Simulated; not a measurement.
# GeP2S4: a trial structure relaxed, part 2 of 3

Where does GeP2S4 go from the start given, K2PdBr4 type (P4/mmm, No. 123)?

DFT PBE, scalar-relativistic, plane waves, PAW. The steps go on from the part before.

### Step 4. A loose first relaxation

Input file input.yaml:

```yaml
crystal:
  lattice:
    - [6.2941449409, 0.0, 0.0]
    - [0.0, 6.2941449409, 0.0]
    - [0.0, 0.0, 3.166148898]
  atoms:
    - { symbol: Ge, position: [0.0, 0.0, 0.0] }
    - { symbol: P, position: [0.5, 0.0, 0.5] }
    - { symbol: P, position: [0.0, 0.5, 0.5] }
    - { symbol: S, position: [0.2593855428, 0.2593855428, 0.0] }
    - { symbol: S, position: [0.7406144572, 0.2593855428, 0.0] }
    - { symbol: S, position: [0.7406144572, 0.7406144572, 0.0] }
    - { symbol: S, position: [0.2593855428, 0.7406144572, 0.0] }
basis:
  ecutwfc: 420
kpoints:
  mp_grid: { grid: [4, 4, 6] }
hamiltonian:
  xc: pbe
scf:
  occupations: { method: gaussian, width: 0.1 }
  lower_state_search: "off"
output:
  forces: true
  stress: true
  eigenvalues: true
relax:
  adjacent_minimum: "off"
  f_tol: 0.04
  max_steps: 70
  cell: { stress_tol: 0.4 }
```

Command:

```
$ dft run input.yaml --threads 1 --pin off --max-ram 2560MiB --backend cpu --events-out ev --progress --plain --runs-dir out
```

The program printed:

```text
Warning: RAYON_NUM_THREADS=1 ignored (pool sized by the plan → 1); use --threads N
Engine: dft, aarch64-unknown-linux-gnu
Pseudopotentials: kind: paw
Pseudopotential: Ge, paw, valence charge 14, recommended cutoff 420 eV (normal), Ge.paw
Pseudopotential: P, paw, valence charge 5, recommended cutoff 420 eV (normal), P.paw
Pseudopotential: S, paw, valence charge 6, recommended cutoff 420 eV (normal), S.paw
Functional definition: PBE
  parameter kappa = 0.804
  parameter beta = 0.06672455060314922
  exchange = pbe_x(kappa = kappa, mu = beta*pi^2/3)
  correlation = pbe_c(beta = beta)
Crystal: 7 atoms, lattice volume = 125.431 Å³
Basis set: ecut = 420 eV, 2463 PW (Γ), exchange–correlation on 90×90×48 points (8 copies of the dense FFT grid, shifted against one another)
Bands: 31, of which v1, the nominal top of the filled ones, is band 24 counted from 1 (23 counted from 0)
Symmetry: 16 space group operations
Space group: P4/mmm (ITA 123), of the structure as read, at distance tolerance 5.0e-5 Å
k-points: 24 of 96
Non-local potential: Ge, projectors of the file, l = 0: 2, l = 1: 2, l = 2: 3, l = 3: 1
Non-local potential: P, projectors of the file, l = 0: 2, l = 1: 2, l = 2: 2
Non-local potential: S, projectors of the file, l = 0: 2, l = 1: 2, l = 2: 2
PAW form: soft (Blöchl's): semilocal exchange-correlation on the pseudo side does not see the compensation charge
PAW one-centre angular grid: Ge, 590 points (default); XC on 64 Gauss nodes
PAW one-centre angular grid: P, 110 points (default); XC on 64 Gauss nodes
PAW one-centre angular grid: S, 110 points (default); XC on 64 Gauss nodes
Initial density: superposition of atomic densities (neutral atoms: chi_scale 0, normalization atom), corrected by the library's trained network
Initial wavefunctions: pseudopotential atomic-orbital guess
Functional: x = pbe(κ = 0.804, μ = 0.2195149727645171), c = pbe(β = 0.06672455060314922)
SCF iter   1: F=—  HF=-9410.786529 eV  |F-HF|=—  |Δ(HF+E_count)|=         —  Δρ=3.55e-3  dr2=3.39e-2  ethr=1.77e-3  ⟨swp⟩=8.0  Hψ=3758  notcnv=0  defer=1
preconditioner: auto → LDOS  [metal: Δε(μ)=0.040 eV  Ē_g=8.345 eV  σ=0.100 eV  W_gap=0.21  n_scr=30 (ndim 8)  ℏωp=20.4 eV  f_vac=0.015  D(μ)=3.65/eV (n_scr^D=30)  β→1.0]
SCF iter   2: F=—  HF=-9410.780646 eV  |F-HF|=—  |Δ(HF+E_count)|=   5.88e-3  Δρ=1.21e-3  dr2=3.19e-3  ethr=7.07e-5  ⟨swp⟩=2.1  Hψ=1178  notcnv=0  defer=4
SCF iter   3: F=—  HF=-9410.780172 eV  |F-HF|=—  |Δ(HF+E_count)|=   4.74e-4  Δρ=7.45e-4  dr2=1.88e-3  ethr=6.64e-6  ⟨swp⟩=2.1  Hψ=1303  notcnv=0  defer=4
SCF iter   4: F=—  HF=-9410.779760 eV  |F-HF|=—  |Δ(HF+E_count)|=   4.12e-4  Δρ=2.09e-4  dr2=1.04e-4  ethr=3.93e-6  ⟨swp⟩=2.0  Hψ=1303  notcnv=0  defer=4
SCF iter   5: F=—  HF=-9410.779745 eV  |F-HF|=—  |Δ(HF+E_count)|=   1.48e-5  Δρ=6.42e-5  dr2=3.77e-6  ethr=2.18e-7  ⟨swp⟩=2.0  Hψ=1309  notcnv=0  defer=4
SCF iter   6: F=—  HF=-9410.779653 eV  |F-HF|=—  |Δ(HF+E_count)|=   9.22e-5  Δρ=3.12e-5  dr2=1.14e-6  ethr=7.85e-9  ⟨swp⟩=2.2  Hψ=1294  notcnv=0  defer=4
SCF iter   7: F=-9410.779654 eV  HF=-9410.779654 eV  |F-HF|=1.34e-7  |Δ(HF+E_count)|=   9.72e-7  Δρ=9.80e-6  dr2=5.55e-8  ethr=2.08e-10  ⟨swp⟩=8.5  Hψ=3852  notcnv=0
SCF 1 converged in 7 iterations: F = -9410.779654 eV  dr2 = 5.55e-8
relax step   1: F+E_penalty+E_count = -9410.77965412 eV  Δ(F+E_penalty+E_count) = +0.000e0 eV  max|allowed force component| = 9.827e-2 eV/Å  Δτ_max = 0.0000 Å  P = +0.577 GPa  Ω = 125.431 Å³  (7 SCF iters, dr2 threshold 1.00e-7 eV, accepted)
Crystal: 7 atoms, lattice volume = 125.569 Å³
Initial density: handed on by an earlier stage of this run
Initial wavefunctions: those handed on with the density
iter 1 solved again at ethr=3.55e-6 eV; its pass at ethr=3.10e-3 eV (dr2=1.70e-3 eV) is discarded
SCF iter   1: F=—  HF=-9410.785512 eV  |F-HF|=—  |Δ(HF+E_count)|=         —  Δρ=9.38e-4  dr2=1.60e-3  ethr=3.55e-6  ⟨swp⟩=3.0  Hψ=3905  notcnv=0
preconditioner: auto → LDOS  [metal: Δε(μ)=0.029 eV  Ē_g=8.313 eV  σ=0.100 eV  W_gap=0.16  n_scr=30 (ndim 8)  ℏωp=20.4 eV  f_vac=0.015  D(μ)=4.04/eV (n_scr^D=30)  β→1.0]
SCF iter   2: F=—  HF=-9410.785239 eV  |F-HF|=—  |Δ(HF+E_count)|=   2.73e-4  Δρ=4.31e-4  dr2=6.74e-4  ethr=3.33e-6  ⟨swp⟩=2.0  Hψ=1162  notcnv=0
SCF iter   3: F=—  HF=-9410.785095 eV  |F-HF|=—  |Δ(HF+E_count)|=   1.43e-4  Δρ=2.01e-4  dr2=8.38e-5  ethr=1.40e-6  ⟨swp⟩=2.0  Hψ=1053  notcnv=0
SCF iter   4: F=—  HF=-9410.785073 eV  |F-HF|=—  |Δ(HF+E_count)|=   2.20e-5  Δρ=7.57e-5  dr2=1.53e-5  ethr=1.75e-7  ⟨swp⟩=2.0  Hψ=1104  notcnv=0
SCF iter   5: F=—  HF=-9410.785071 eV  |F-HF|=—  |Δ(HF+E_count)|=   2.03e-6  Δρ=2.07e-5  dr2=1.17e-6  ethr=3.18e-8  ⟨swp⟩=2.2  Hψ=902  notcnv=0
SCF iter   6: F=-9410.785071 eV  HF=-9410.785071 eV  |F-HF|=1.66e-8  |Δ(HF+E_count)|=   3.65e-8  Δρ=5.94e-6  dr2=2.76e-8  ethr=1.46e-9  ⟨swp⟩=6.8  Hψ=3185  notcnv=0
SCF 2 converged in 6 iterations: F = -9410.785071 eV  dr2 = 2.76e-8
relax step   2: F+E_penalty+E_count = -9410.78507142 eV  Δ(F+E_penalty+E_count) = -5.417e-3 eV  max|allowed force component| = 6.917e-2 eV/Å  Δτ_max = 0.0037 Å  P = +0.240 GPa  Ω = 125.569 Å³  energy of the carried Pulay correction = -1.443e-5 eV  (6 SCF iters, dr2 threshold 7.00e-7 eV, accepted)
Crystal: 7 atoms, lattice volume = 125.329 Å³
iter 1 solved again at ethr=6.01e-6 eV; its pass at ethr=3.10e-3 eV (dr2=2.89e-3 eV) is discarded
SCF iter   1: F=—  HF=-9410.787896 eV  |F-HF|=—  |Δ(HF+E_count)|=         —  Δρ=1.37e-3  dr2=2.83e-3  ethr=6.01e-6  ⟨swp⟩=2.9  Hψ=3670  notcnv=0
preconditioner: auto → LDOS  [metal: Δε(μ)=0.015 eV  Ē_g=8.300 eV  σ=0.100 eV  W_gap=0.09  n_scr=30 (ndim 8)  ℏωp=20.4 eV  f_vac=0.013  D(μ)=3.92/eV (n_scr^D=30)  β→1.0]
SCF iter   2: F=—  HF=-9410.787438 eV  |F-HF|=—  |Δ(HF+E_count)|=   4.59e-4  Δρ=4.00e-4  dr2=5.71e-4  ethr=5.91e-6  ⟨swp⟩=2.2  Hψ=1102  notcnv=0
SCF iter   3: F=—  HF=-9410.787388 eV  |F-HF|=—  |Δ(HF+E_count)|=   4.99e-5  Δρ=2.42e-4  dr2=1.15e-4  ethr=1.19e-6  ⟨swp⟩=2.0  Hψ=1074  notcnv=0
SCF iter   4: F=—  HF=-9410.787498 eV  |F-HF|=—  |Δ(HF+E_count)|=   1.10e-4  Δρ=7.22e-5  dr2=1.94e-5  ethr=2.40e-7  ⟨swp⟩=2.0  Hψ=1152  notcnv=0
SCF iter   5: F=—  HF=-9410.787497 eV  |F-HF|=—  |Δ(HF+E_count)|=   1.49e-6  Δρ=2.43e-5  dr2=1.57e-6  ethr=4.04e-8  ⟨swp⟩=2.2  Hψ=943  notcnv=0
SCF iter   6: F=-9410.787497 eV  HF=-9410.787497 eV  |F-HF|=1.69e-8  |Δ(HF+E_count)|=   1.01e-7  Δρ=6.30e-6  dr2=3.40e-8  ethr=6.23e-10  ⟨swp⟩=7.3  Hψ=3338  notcnv=0
SCF 3 converged in 6 iterations: F = -9410.787497 eV  dr2 = 3.40e-8
relax step   3: F+E_penalty+E_count = -9410.78749666 eV  Δ(F+E_penalty+E_count) = -2.425e-3 eV  max|allowed force component| = 2.978e-2 eV/Å  Δτ_max = 0.0178 Å  P = -0.185 GPa  Ω = 125.329 Å³  energy of the carried Pulay correction = +1.064e-5 eV  (6 SCF iters, dr2 threshold 2.99e-7 eV, accepted)
Initial wavefunctions: pseudopotential atomic-orbital guess (no wavefunctions were taken with the density)
iter 1 solved again at ethr=1.08e-7 eV; its pass at ethr=3.10e-3 eV (dr2=5.19e-5 eV) is discarded
SCF iter   1: F=—  HF=-9410.787155 eV  |F-HF|=—  |Δ(HF+E_count)|=         —  Δρ=1.09e-4  dr2=3.46e-7  ethr=1.08e-7  ⟨swp⟩=4.2  Hψ=5941  notcnv=0
preconditioner: auto → LDOS  [metal: Δε(μ)=0.034 eV  Ē_g=8.303 eV  σ=0.100 eV  W_gap=0.19  n_scr=30 (ndim 8)  ℏωp=20.4 eV  f_vac=0.013  D(μ)=3.90/eV (n_scr^D=30)  β→1.0]
SCF iter   2: F=—  HF=-9410.787502 eV  |F-HF|=—  |Δ(HF+E_count)|=   3.46e-4  Δρ=5.70e-6  dr2=3.88e-8  ethr=7.22e-10  ⟨swp⟩=2.5  Hψ=1352  notcnv=0
SCF iter   3: F=—  HF=-9410.787502 eV  |F-HF|=—  |Δ(HF+E_count)|=   1.46e-8  Δρ=3.70e-6  dr2=1.08e-8  ethr=9.33e-12  ⟨swp⟩=8.2  Hψ=3723  notcnv=0
SCF iter   4: F=-9410.787502 eV  HF=-9410.787502 eV  |F-HF|=4.53e-9  |Δ(HF+E_count)|=   4.92e-9  Δρ=1.54e-6  dr2=1.81e-9  ethr=9.33e-12  ⟨swp⟩=4.3  Hψ=2583  notcnv=0
SCF 4 converged in 4 iterations: F = -9410.787502 eV  dr2 = 1.81e-9
relax step   4: F+E_penalty+E_count = -9410.78750178 eV  Δ(F+E_penalty+E_count) = -5.115e-6 eV  max|allowed force component| = 2.979e-2 eV/Å  Δτ_max = 0.0000 Å  P = -0.185 GPa  Ω = 125.329 Å³  stress off target by 2.68e-1 GPa  SCF on the basis re-selected at this cell (its energy is not comparable with the rows above)  (4 SCF iters)
basis re-selected at this cell: Δ(F+E_penalty+E_count) = -5.115e-6 eV, ΔP = -0.000 GPa vs the last step (what re-selecting the basis moved, of the pressure what is left beyond the Pulay correction that the steps carried, after the strain that the cell walked since its last selection, with what the two solves' SCF thresholds leave and, on support functions, any second-order correction that the steps lacked; it is no measure of the basis error at this ecutwfc). This SCF's stress stands 2.68e-1 GPa from its target on what of the cell is left free (relax.cell.stress_tol is 4.00e-1 GPa) and its largest allowed force component is 2.98e-2 eV/Å (relax.f_tol is 4.00e-2 eV/Å): within both
SCF converged after 4 iterations
Free energy (F): -9410.787502 eV
Harris-Foulkes:  -9410.787502 eV  (|F-HF|=4.53e-9)
Internal energy: -9410.768000 eV  (E = F + TS)
E sigma→0 (E₀):  -9410.777751 eV
Entropy (-TS):   -0.019502 eV (-2.786 meV/atom)
Fermi energy:    8.186631 eV
--- Per-component energies (eV) ---
  E_band       = -92.255741
  E_kinetic    = 666.194418
  E_local      = -3391.248921  (includes V_loc(G=0)·N_el)
  E_nonlocal   = 602.302778
  E_hartree    = 1453.512177
  E_xc         = -580.960348
  E_vxc        = -528.537623  (∫ρ·V_xc dr)
  E_paw        = -5559.448249  (= ΣΔE_a)
  E_vpaw       = -347.992198  (= ΣTr[D̂ρ^β])
  E_aug_tail   = 0.000304  (compensation charges beyond the density's cutoff)
  E_ewald      = -2601.120159
  E_smearing   = -0.019502  (= −TS)
  E_closure    = 0.000000  (closes the sum)
  Σ components = -9410.787502   (vs F -9410.787502, Δ=0.00e0)
--- Forces (eV/Å), atoms counted from 1 ---
  atom   1  Ge     0.00000000     0.00000000     0.00000000
  atom   2  P      0.00000000     0.00000000     0.00000000
  atom   3  P      0.00000000     0.00000000     0.00000000
  atom   4  S     -0.02979313    -0.02979313    -0.00000000
  atom   5  S      0.02979313    -0.02979313    -0.00000000
  atom   6  S      0.02979313     0.02979313     0.00000000
  atom   7  S     -0.02979313     0.02979313     0.00000000
  max |Σ_I F_I| component: 6.94e-18 eV/Å
--- Stress (GPa, compression-positive) ---
       -0.143579       0.000000       0.000000
        0.000000      -0.143579       0.000000
        0.000000       0.000000      -0.268456
  P = ⅓ Tr σ = -0.1852 GPa (-1.852 kbar)
--- Band table (eV; the first three rows and the last of 24) ---
  k-point 0: bands = ["-16.7514", "-16.6910", "-16.6713", "-16.6713", "-16.6328", "-7.5676", "-5.4358", "-5.4358", "-3.9939", "-3.6937", "-1.6634", "0.3941", "1.5615", "1.5615", "5.6480", "5.6480", "6.0286", "7.1678", "7.3779", "7.6341", "7.6870", "7.8387", "7.8387", "8.1650", "8.1650", "8.6334", "9.1327", "11.7398", "12.3719", "12.3844", "12.3844"]
  k-point 1: bands = ["-16.7383", "-16.6902", "-16.6760", "-16.6760", "-16.6322", "-7.2621", "-5.2005", "-5.2005", "-3.7908", "-3.3339", "-1.4459", "0.2147", "1.8771", "1.8771", "4.7734", "5.4148", "5.5524", "5.5524", "5.8709", "5.8709", "7.3300", "7.5783", "7.6373", "7.8189", "9.6238", "9.6238", "9.8223", "10.3013", "10.8066", "10.8066", "11.3587"]
  k-point 2: bands = ["-16.7120", "-16.6887", "-16.6853", "-16.6853", "-16.6311", "-6.4593", "-4.6382", "-4.6382", "-3.3199", "-2.3079", "-1.5665", "-0.0516", "2.5902", "2.7170", "2.7170", "3.3505", "3.3505", "4.2647", "5.3901", "6.2515", "6.2515", "7.0101", "8.0421", "8.0576", "8.0795", "8.3498", "8.3498", "9.2142", "10.8174", "10.8174", "11.2359"]
  k-point 23: bands = ["-16.6987", "-16.6899", "-16.6899", "-16.6880", "-16.6305", "-4.9800", "-4.5892", "-4.5892", "-4.2586", "-1.7983", "-1.7983", "1.6963", "1.8280", "2.2232", "3.1964", "3.1964", "4.5253", "4.5253", "4.8996", "5.3106", "5.3106", "5.3646", "5.4671", "6.7319", "6.7348", "7.5141", "10.1089", "10.1089", "10.8411", "11.2035", "11.4970"]
--- Relaxed structure (3 steps of the walk, 3 accepted, 1 SCFs on fresh bases) ---
  F+E_penalty+E_count = -9410.78750178 eV   max|allowed force component| = 2.979e-2 eV/Å   (the final SCF, on the basis selected at the relaxed cell)
  cell:  # Å, volume = 125.3292 Å³
    - [6.314721581746118, 1.51352281224971e-35, 1.210818249799768e-34]
    - [1.51352281224971e-35, 6.314721581746118, -2.270284218374565e-34]
    - [0.0, -1.1420229345919065e-34, 3.142995320118772]
  atoms:
    - { symbol: Ge, position: [9.843181311845594e-21, 8.414657426537717e-35, 8.391113812581952e-35] }
    - { symbol: P, position: [0.5, -9.179626283495694e-35, 0.5] }
    - { symbol: P, position: [9.843181311845674e-21, 0.5, 0.5] }
    - { symbol: S, position: [0.26180663176708174, 0.26180663176708174, 9.341563597178612e-35] }
    - { symbol: S, position: [0.7381933682329183, 0.26180663176708174, -1.629342487879998e-36] }
    - { symbol: S, position: [0.7381933682329183, 0.7381933682329183, -7.386352611722622e-35] }
    - { symbol: S, position: [0.26180663176708174, 0.7381933682329183, -1.3034739903039935e-35] }
```

It took 23 s on 1 thread of Arm Neoverse V2, shared host; peak memory 0.41 GiB.

The steps of the relaxation:

| step | energy from step 1 (eV/cell) | largest force component (eV/Å) | pressure (GPa) | volume (Å³) |
| --- | --- | --- | --- | --- |
| 1 | 0.0000 | 0.0983 | 0.58 | 125.43 |
| 2 | -0.0054 | 0.0692 | 0.24 | 125.57 |
| 3 | -0.0078 | 0.0298 | -0.18 | 125.33 |
| 4 | -0.0078 | 0.0298 | -0.19 | 125.33 |

Step 1 is the start. Step 4 repeats the geometry before it on a plane-wave basis chosen anew for that cell, so its energy need not be comparable with the rows above.

|  | before | after | change |
| --- | --- | --- | --- |
| a (Å) | 6.294 | 6.315 | +0.3 % |
| b (Å) | 6.294 | 6.315 | +0.3 % |
| c (Å) | 3.166 | 3.143 | -0.7 % |
| volume (Å³/atom) | 17.92 | 17.90 | -0.1 % |
| shortest distance (Å) | 2.309 | 2.338 | +1.3 % |
| space group (0.01 Å) | P4/mmm | P4/mmm | same |

Forces and stress were held to the start's 16 operations: a distortion of lower symmetry was not tested.

[end of part 2 of 3]
